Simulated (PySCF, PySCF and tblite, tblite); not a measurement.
# C₆H₉N: a scan of pseudorotation, part 4 of 4

PySCF and tblite. Atoms count from 0.

## 18. Couplings, coordinate held at 288: B3LYP/6-31G*+pcJ-1

Job settings and geometry (Å):

```
{"job": {"kind": "j", "xc": "B3LYP", "basis": {"default": "6-31G*", "H": "pcJ-1"}, "nuclei": ["H"], "every": 4, "pop": false}, "charge": 0, "multiplicity": 1}
N      2.800574     0.092967     1.049453
C      1.927902     0.322844     0.347341
C      0.824289     0.604921    -0.537858
C     -0.344867     1.219521     0.242383
C     -0.963677     0.013803     0.948620
C     -0.770537    -1.171312    -0.014896
C      0.226333    -0.700865    -1.087141
H      1.190481     1.260031    -1.334156
H     -0.023917     1.992731     0.939768
H     -1.052052     1.656778    -0.464493
H     -2.012222     0.179084     1.191210
H     -0.426813    -0.173417     1.879462
H     -1.713902    -1.462406    -0.476199
H     -0.383757    -2.037398     0.520416
H      0.996207    -1.445087    -1.289510
H     -0.290263    -0.484121    -2.023016
```

What it wrote:

```text
coarse grid: 13160 points
cycle   1  E = -288.7836981443  dE =  8.627e-01  |g| = 5.288e-01  |ddm| = 3.569e+00
cycle   2  E = -288.6358139324  dE =  1.479e-01  |g| = 9.735e-01  |ddm| = 1.452e+00
cycle   3  E = -288.8474030777  dE = -2.116e-01  |g| = 2.048e-01  |ddm| = 9.771e-01
cycle   4  E = -288.8569079712  dE = -9.505e-03  |g| = 5.257e-02  |ddm| = 2.072e-01
cycle   5  E = -288.8575296453  dE = -6.217e-04  |g| = 9.395e-03  |ddm| = 6.082e-02
cycle   6  E = -288.8575514845  dE = -2.184e-05  |g| = 2.053e-03  |ddm| = 1.267e-02
cycle   7  E = -288.8575525924  dE = -1.108e-06  |g| = 2.592e-04  |ddm| = 3.063e-03
final grid: 126592 points
cycle   8  E = -288.8038890961  dE = -4.237e-05  |g| = 6.895e-03  |ddm| = 2.707e-02
cycle   9  E = -288.8038780426  dE =  1.105e-05  |g| = 9.638e-03  |ddm| = 1.515e-02
cycle  10  E = -288.8039005377  dE = -2.250e-05  |g| = 2.295e-03  |ddm| = 9.660e-03
cycle  11  E = -288.8039016394  dE = -1.102e-06  |g| = 4.889e-04  |ddm| = 2.176e-03
cycle  12  E = -288.8039016908  dE = -5.135e-08  |g| = 8.043e-05  |ddm| = 4.428e-04
cycle  13  E = -288.8039016924  dE = -1.639e-09  |g| = 2.194e-05  |ddm| = 1.184e-04
cycle  14  E = -288.8039016925  dE = -1.172e-10  |g| = 4.406e-06  |ddm| = 2.841e-05
converged SCF energy = -288.8039016925

Indirect spin-spin couplings (Hz)
  i      j    bonds     total        FC       PSO       DSO        SD
  7 H    8 H    3      0.578     0.786     0.634    -0.842         -
  7 H    9 H    3      6.928     6.792    -0.012     0.149         -
  7 H   10 H    4      0.385     0.896     1.308    -1.819         -
  7 H   11 H    4     -1.257    -0.689     1.298    -1.866         -
  7 H   12 H    4     -0.181     0.271     1.129    -1.580         -
  7 H   13 H    4     -1.340    -0.772     1.348    -1.917         -
  7 H   14 H    3      0.377     0.643     0.738    -1.005         -
  7 H   15 H    3      8.312     8.104    -0.142     0.350         -
  8 H    9 H    2    -12.992   -12.656     1.825    -2.161         -
  8 H   10 H    3      0.245     0.574     0.762    -1.091         -
  8 H   11 H    3      8.034     7.883    -0.134     0.285         -
  8 H   12 H    4     -1.300    -0.735     1.310    -1.875         -
  8 H   14 H    4      1.174     1.730     1.366    -1.922         -
  8 H   15 H    4     -0.801    -0.267     1.247    -1.781         -
  9 H   10 H    3      8.596     8.519    -0.027     0.103         -
  9 H   11 H    3     13.077    13.937     1.755    -2.615         -
  9 H   12 H    4     -0.341    -0.278     0.067    -0.130         -
  9 H   13 H    4     -1.154    -0.560     1.360    -1.953         -
  9 H   14 H    4     -0.649    -0.101     1.279    -1.827         -
  9 H   15 H    4      0.262     0.000    -0.585     0.847         -
 10 H   11 H    2    -13.874   -13.548     1.840    -2.165         -
 10 H   12 H    3     10.989    10.819    -0.195     0.366         -
 10 H   13 H    3      1.744     2.283     1.122    -1.661         -
 10 H   14 H    4     -1.220    -0.643     1.377    -1.954         -
 10 H   15 H    4     -0.545    -0.201     0.726    -1.071         -
 11 H   12 H    3      8.077     8.821     1.526    -2.271         -
 11 H   13 H    3     13.625    13.361    -0.419     0.684         -
 11 H   14 H    4     -0.564    -0.224     0.719    -1.059         -
 11 H   15 H    4     -1.122    -0.522     1.391    -1.991         -
 12 H   13 H    2    -14.225   -13.895     1.868    -2.198         -
 12 H   14 H    3      1.780     2.297     1.104    -1.621         -
 12 H   15 H    3     13.353    13.128    -0.321     0.546         -
 13 H   14 H    3     11.270    11.046    -0.284     0.508         -
 13 H   15 H    3      8.424     9.178     1.541    -2.294         -
 14 H   15 H    2    -14.041   -13.727     1.809    -2.123         -
```

Wall time 23 s (1 thread of Arm Neoverse V2, shared host); peak memory 0.88 GiB.

In short: HOMO -8.55 eV, LUMO 0.50 eV; dipole 3.88 D.

## 19. The scan in numbers

Job settings and geometry (Å):

```
{"job": {"smiles": "N#CC1CCCC1", "charge": 0, "mult": 1, "motion": "pseudorotation", "what": "5-membered ring", "atoms": [2, 3, 4, 5, 6], "ring": [2, 3, 4, 5, 6], "study": "scan", "drives": [{"terms": [["phase", [2, 3, 4, 5, 6], 1]], "values": [0, 18, 36, 54, 72, 90, 108, 126, 144, 162, 180, 198, 216, 234, 252, 270, 288, 306, 324, 342], "periodic": true}], "seed": 393, "jobs": [{"kind": "nmr", "xc": "B3LYP", "basis": "pcSseg-1", "every": 2}, {"kind": "j", "xc": "B3LYP", "basis": {"default": "6-31G*", "H": "pcJ-1"}, "nuclei": ["H"], "every": 4}], "xc": "B3LYP", "basis": "pcSseg-1", "kind": "scan"}, "charge": 0, "multiplicity": 1}
N      3.128796     0.591842     0.457943
C      2.095443     0.559700    -0.031038
C      0.782865     0.506226    -0.623237
C     -0.254103     1.190498     0.296814
C     -0.967922     0.033635     0.990604
C     -1.058054    -1.020697    -0.108011
C      0.318808    -0.964220    -0.772277
H      0.836011     1.009765    -1.593094
H      0.217588     1.875299     1.001250
H     -0.962096     1.756904    -0.309871
H     -1.942570     0.322669     1.380559
H     -0.359462    -0.339913     1.815937
H     -1.833105    -0.741544    -0.824160
H     -1.286914    -2.012841     0.277172
H      1.013349    -1.624052    -0.248807
H      0.287953    -1.270636    -1.816932
```

What it wrote:

```text
coordinate    xTB      DFT (kcal/mol)
     0.00    0.001    0.264
    18.00    0.101        -
    36.00    0.258    0.166
    54.00    0.409        -
    72.00    0.504    0.080
    90.00    0.545        -
   108.00    0.506    0.091
   126.00    0.415        -
   144.10    0.257    0.150
   162.00    0.108        -
   180.00    0.000    0.275
   198.00    0.014        -
   215.90    0.151    0.226
   233.90    0.343        -
   252.00    0.475    0.010
   270.00    0.519        -
   288.00    0.474    0.000
   306.10    0.346        -
   324.00    0.157    0.234
   342.00    0.014        -
```

Shieldings (ppm) of atoms that vary much, hydrogens weighed ten times:

| coordinate (°) | DFT energy (kcal/mol) | C4 | C5 | H9 | H15 | C6 |
| --- | --- | --- | --- | --- | --- | --- |
| 0.0 | 0.26 | 150.2 | 148.8 | 29.96 | 29.55 | 144.2 |
| 36.0 | 0.17 | 152.4 | 149.0 | 29.66 | 29.67 | 142.4 |
| 72.0 | 0.08 | 155.5 | 152.3 | 29.62 | 29.71 | 142.9 |
| 108.0 | 0.09 | 152.3 | 155.5 | 29.71 | 29.61 | 145.4 |
| 144.1 | 0.15 | 149.0 | 152.3 | 29.67 | 29.66 | 147.5 |
| 180.0 | 0.28 | 148.7 | 150.2 | 29.55 | 29.96 | 144.3 |
| 215.9 | 0.23 | 152.9 | 151.1 | 29.76 | 30.28 | 143.8 |
| 252.0 | 0.01 | 156.9 | 154.3 | 30.05 | 30.27 | 144.8 |
| 288.0 | 0.00 | 154.3 | 156.9 | 30.27 | 30.05 | 146.5 |
| 324.0 | 0.23 | 151.1 | 152.8 | 30.30 | 29.76 | 148.0 |

Couplings (Hz) that vary most:

| coordinate (°) | H13–H15 | H8–H10 | H11–H12 | H9–H11 | H12–H14 | H7–H14 |
| --- | --- | --- | --- | --- | --- | --- |
| 0.0 | 0.2 | 0.2 | 13.2 | 13.0 | 13.0 | 8.1 |
| 72.0 | 0.2 | 8.5 | 8.2 | 1.8 | 13.1 | 12.7 |
| 144.1 | 8.5 | 13.5 | 0.2 | 0.5 | 1.8 | 7.9 |
| 215.9 | 13.5 | 8.2 | 0.2 | 1.9 | 0.5 | 0.4 |
| 288.0 | 8.4 | 0.2 | 8.1 | 13.1 | 1.8 | 0.4 |

## 20. Results

What follows sums up all 4 parts.

| quantity | value |
| --- | --- |
| energy range along the scan | DFT 0.28, xTB 0.55 kcal/mol |
| range of σ(C4) | 148.7 to 156.9 ppm |

In words: The coupling H13–H15 swings from 0.2 to 13.5 Hz along the coordinate. The DFT energy changes by 0.28 kcal/mol over the points computed, against kT of 0.59 kcal/mol at 298 K, so the motion is nearly free over this range.
